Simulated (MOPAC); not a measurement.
# BSiNH5ClO (SMILES NB(Cl)O[SiH3]): MNDOD

Aim: the adiabatic ionisation energy of BSiNH5ClO at MNDOD, from 2 runs. 

The calculation is run with MOPAC 23.2.5.

9 further runs of the same task are left out: 2 that didn't finish, 7 set aside as unsound or not needed.

### 1 Starting point

BSiNH5ClO: 10 atoms, total charge 0, spin state singlet. SMILES: `NB(Cl)O[SiH3]`. All atoms were displaced at random from a relaxed shape. The run starts from this shape.

Bond lengths: N1–B2 1.398 Å, B2–Cl3 1.755 Å, B2–O4 1.364 Å, O4–Si5 1.643 Å, N1–H6 1.007 Å, N1–H7 0.998 Å, Si5–H8 1.473 Å, Si5–H9 1.458 Å, Si5–H10 1.507 Å. Some angles: N1–B2–Cl3 118.2°, N1–B2–O4 124.4°, Cl3–B2–O4 117.4°, B2–O4–Si5 138.0°, B2–N1–H6 122.9°, B2–N1–H7 121.9°, O4–Si5–H8 109.1°, O4–Si5–H9 110.3°, O4–Si5–H10 109.8°, H6–N1–H7 115.2°.

### 2 A structure relaxation at MNDOD

Input file calc.mop:

```
MNDOD DISP MULLIK PRECISE EF SINGLET GNORM=0.01 CYCLES=300 THREADS=1 AUX(PRECISION=6)
BClH5NOSi optimise
NB(Cl)O[SiH3]
N     -0.772580 1     1.295933 1     0.801732 1
B     -0.776797 1    -0.096014 1     0.930202 1
Cl    -1.796912 1    -0.812500 1     2.165585 1
O     -0.049523 1    -0.944231 1     0.147054 1
Si     1.009487 1    -0.843527 1    -1.105338 1
H     -0.215148 1     1.779410 1     0.117153 1
H     -1.319274 1     1.882104 1     1.396003 1
H      0.453281 1    -1.562836 1    -2.264500 1
H      2.300434 1    -1.403577 1    -0.723642 1
H      1.222625 1     0.600463 1    -1.479423 1
```

Started as:

```sh
$ mopac calc.mop
```

calc.out:

```text
MOPAC v23.2.5
MNDOD CALCULATION RESULTS
[...]
 *  GNORM      - EXIT WHEN GRADIENT NORM DROPS BELOW 0.010
[...]
           Empirical Formula: H5 N O B Cl Si  =    10 atoms
      MOLECULAR POINT GROUP   :   Cs
[...]
 CYCLE:     1 TIME:   0.000 TIME LEFT:  2.00D  GRAD.:   126.543 HEAT: -133.8692
[...]
 CYCLE:   108 TIME:   0.000 TIME LEFT:  2.00D  GRAD.:     0.032 HEAT: -143.2748
[...]
     SCF FIELD WAS ACHIEVED
[...]
                              SUM =       -143.27480 KCAL/MOL = FINAL HEAT OF FORMATION
          TOTAL ENERGY            =      -1026.22615 EV
          ELECTRONIC ENERGY       =      -3066.86370 EV
          CORE-CORE REPULSION     =       2040.63755 EV
          COSMO AREA              =        144.01 SQUARE ANGSTROMS
          COSMO VOLUME            =        134.61 CUBIC ANGSTROMS
          GRADIENT NORM           =          0.03162          =       0.01000 PER ATOM
          IONIZATION POTENTIAL    =         10.755764 EV
          HOMO LUMO ENERGIES (EV) =        -10.756  0.786
          NO. OF FILLED LEVELS    =         15
          MOLECULAR WEIGHT        =        109.3941         POINT GROUP:  C1
[...]
                             CARTESIAN COORDINATES
   1    N       -1.016382943     1.529576125     1.177521012
   2    B       -0.777583975     0.173790022     0.918698409
   3   Cl       -1.603995636    -1.062416092     1.856475695
   4    O        0.088006079    -0.206772938    -0.049645839
   5   Si        1.016711160    -1.173575938    -1.110140246
   6    H       -0.576253448     2.268334611     0.678294803
   7    H       -1.644222087     1.840722845     1.882655406
   8    H        0.279235010    -2.287680543    -1.566383593
   9    H        2.184134962    -1.620301402    -0.453193149
  10    H        1.380222527    -0.373818441    -2.216666893
           Empirical Formula: H5 N O B Cl Si  =    10 atoms
[...]
              NET ATOMIC CHARGES AND DIPOLE CONTRIBUTIONS
  ATOM NO.   TYPE          CHARGE      No. of ELECS.   s-Pop       p-Pop       d-Pop
    1          N          -0.311991        5.3120     1.42121     3.89078
    2          B           0.165864        2.8341     1.05330     1.78084
    3         Cl          -0.073445        7.0734     1.93420     5.10489     0.03436
    4          O          -0.474570        6.4746     1.67019     4.80438
    5         Si           1.251287        2.7487     0.94583     1.49342     0.30946
    6          H           0.176925        0.8231     0.82308
    7          H           0.182230        0.8178     0.81777
    8          H          -0.304835        1.3048     1.30483
    9          H          -0.305062        1.3051     1.30506
   10          H          -0.306404        1.3064     1.30640
 DIPOLE           X         Y         Z       TOTAL
 POINT-CHG.    -0.190     1.452     0.198     1.477
 HYBRID         0.181     0.701    -0.205     0.753
 SUM           -0.009     2.153    -0.008     2.153
[...]
 * JOB ENDED NORMALLY *
[...]
```

Run time: 0.4 s. Hardware: 1 thread of Intel Xeon 6975P-C (Granite Rapids), shared host.

The path in brief:

```tsv
step	energy from the first frame kept (eV)	largest force (eV/Å)
0	0.0000	4.1617
5	-0.2672	1.0355
10	-0.3077	0.1501
15	-0.3721	0.2039
20	-0.3935	0.0773
25	-0.3998	0.0507
30	-0.4020	0.0469
35	-0.4041	0.0431
40	-0.4058	0.0462
45	-0.4065	0.0256
50	-0.4074	0.0412
55	-0.4075	0.0177
60	-0.4076	0.0119
65	-0.4076	0.0007
70	-0.4076	0.0006
75	-0.4072	0.0598
80	-0.4077	0.0082
85	-0.4078	0.0061
90	-0.4078	0.0235
95	-0.4079	0.0017
100	-0.4079	0.0008
105	-0.4079	0.0008
107	-0.4079	0.0008
```

After the run. Bond lengths: N1–B2 1.401 Å, B2–Cl3 1.758 Å, B2–O4 1.353 Å, O4–Si5 1.709 Å, N1–H6 0.994 Å, N1–H7 0.994 Å, Si5–H8 1.412 Å, Si5–H9 1.412 Å, Si5–H10 1.413 Å. Some angles: N1–B2–Cl3 120.1°, N1–B2–O4 120.9°, Cl3–B2–O4 119.0°, B2–O4–Si5 161.9°, B2–N1–H6 123.4°, B2–N1–H7 122.8°, O4–Si5–H8 111.3°, O4–Si5–H9 109.8°, O4–Si5–H10 107.8°, H6–N1–H7 113.8°.

### 3 The doublet cation: a structure relaxation at MNDOD

Input file bclh5nosi.mop:

```
MNDOD GNORM=0.05 CYCLES=300 CHARGE=1 DISP UHF AUX(PRECISION=9) THREADS=1
job BClH5NOSi

N -1.016383 1 1.529576 1 1.177521 1
B -0.777584 1 0.173790 1 0.918698 1
Cl -1.603996 1 -1.062416 1 1.856476 1
O 0.088006 1 -0.206773 1 -0.049646 1
Si 1.016711 1 -1.173576 1 -1.110140 1
H -0.576253 1 2.268335 1 0.678295 1
H -1.644222 1 1.840723 1 1.882655 1
H 0.279235 1 -2.287681 1 -1.566384 1
H 2.184135 1 -1.620301 1 -0.453193 1
H 1.380223 1 -0.373818 1 -2.216667 1
```

Started as:

```sh
$ mopac bclh5nosi.mop
```

bclh5nosi.out:

```text
MOPAC v23.2.5
MNDOD CALCULATION RESULTS
[...]
 *  GNORM      - EXIT WHEN GRADIENT NORM DROPS BELOW 0.050
[...]
           Empirical Formula: H5 N O B Cl Si  =    10 atoms
      MOLECULAR POINT GROUP   :   C1
[...]
 CYCLE:     1 TIME:   0.008 TIME LEFT:  2.00D  GRAD.:   206.843 HEAT:  92.49240
[...]
 CYCLE:    53 TIME:   0.000 TIME LEFT:  2.00D  GRAD.:     0.046 HEAT:  78.58534
[...]
     SCF FIELD WAS ACHIEVED
[...]
                              SUM =         78.58536 KCAL/MOL = FINAL HEAT OF FORMATION
          TOTAL ENERGY            =      -1016.60558 EV
          ELECTRONIC ENERGY       =      -3033.79067 EV
          CORE-CORE REPULSION     =       2017.18510 EV
          COSMO AREA              =        146.22 SQUARE ANGSTROMS
          COSMO VOLUME            =        136.49 CUBIC ANGSTROMS
          GRADIENT NORM           =          0.04625          =       0.01462 PER ATOM
          IONIZATION POTENTIAL    =         15.923265 EV
          ALPHA SOMO LUMO (EV)    =        -15.954 -5.434
          BETA  SOMO LUMO (EV)    =        -15.923 -8.062
          NO. OF ALPHA ELECTRONS  =         15
          NO. OF BETA  ELECTRONS  =         14
          MOLECULAR WEIGHT        =        109.3941         POINT GROUP:  C1
[...]
              NET ATOMIC CHARGES AND DIPOLE CONTRIBUTIONS
  ATOM NO.   TYPE          CHARGE      No. of ELECS.   s-Pop       p-Pop       d-Pop
    1          N           0.115232        4.8848     1.53247     3.35230
    2          B           0.124164        2.8758     1.09036     1.78548
    3         Cl           0.199424        6.8006     1.93517     4.83189     0.03352
    4          O          -0.419961        6.4200     1.68263     4.73733
    5         Si           1.336215        2.6638     0.97795     1.42873     0.25710
    6          H           0.229402        0.7706     0.77060
    7          H           0.233334        0.7667     0.76667
    8          H          -0.270302        1.2703     1.27030
    9          H          -0.270703        1.2707     1.27070
   10          H          -0.276805        1.2768     1.27681
 DIPOLE           X         Y         Z       TOTAL
 POINT-CHG.    -1.051     5.082     1.102     5.305
 HYBRID         0.183     0.973    -0.231     1.016
 SUM           -0.868     6.055     0.871     6.178
[...]
                    (S**2)  =    0.759766
[...]
 * JOB ENDED NORMALLY *
[...]
```

Wall time 0.2 s (1 thread of Intel Xeon 6975P-C (Granite Rapids), shared host).

Step by step:

```tsv
step	energy from the first frame kept (eV)	largest force (eV/Å)
0	0.0000	6.4725
3	-0.5447	1.4294
6	-0.5750	1.0812
9	-0.5902	0.1416
12	-0.5929	0.0559
15	-0.5964	0.0938
18	-0.6004	0.0652
21	-0.6016	0.0705
24	-0.6025	0.0194
27	-0.6027	0.0253
30	-0.6028	0.0150
33	-0.6030	0.0078
36	-0.6030	0.0046
39	-0.6031	0.0027
42	-0.6031	0.0013
45	-0.6027	0.0437
48	-0.6031	0.0012
51	-0.6028	0.0373
52	-0.6031	0.0010
```

After the run. Bond lengths: N1–B2 1.548 Å, B2–Cl3 1.704 Å, B2–O4 1.298 Å, O4–Si5 1.807 Å, N1–H6 1.009 Å, N1–H7 1.009 Å, Si5–H8 1.398 Å, Si5–H9 1.398 Å, Si5–H10 1.400 Å. Some angles: N1–B2–Cl3 116.2°, N1–B2–O4 114.8°, Cl3–B2–O4 129.0°, B2–O4–Si5 166.4°, B2–N1–H6 123.6°, B2–N1–H7 122.9°, O4–Si5–H8 105.7°, O4–Si5–H9 104.8°, O4–Si5–H10 103.5°, H6–N1–H7 113.5°.

### 4 Results

Level: MNDOD.

| quantity | value |
| --- | --- |
| run 1, MNDOD: total energy at the end | -37.71312 Eh |
| run 1, MNDOD: dipole moment | 2.15 D |
| run 1, MNDOD: HOMO energy | -10.76 eV |
| run 1, MNDOD: LUMO energy | 0.79 eV |
| run 1, MNDOD: HOMO–LUMO gap | 11.54 eV |
| run 1, MNDOD: heat of formation | -143.3 kcal/mol |
| doublet cation: total energy at the end | -37.35957 Eh |
| doublet cation: HOMO energy (over α and β) | -15.92 eV |
| doublet cation: LUMO energy (over α and β) | -8.06 eV |
| doublet cation: heat of formation | 78.6 kcal/mol |
| doublet cation: ⟨S²⟩ | 0.760 |
| adiabatic ionisation energy (to the doublet cation, no zero-point term) | 9.621 eV |

What this shows: The adiabatic ionisation energy (to the doublet cation, no zero-point term) is 9.62 eV (928 kJ/mol). The optimisation (run 1, MNDOD) took 107 steps and changed the energy by -0.408 eV. The optimisation (doublet cation) took 52 steps and changed the energy by -0.603 eV.
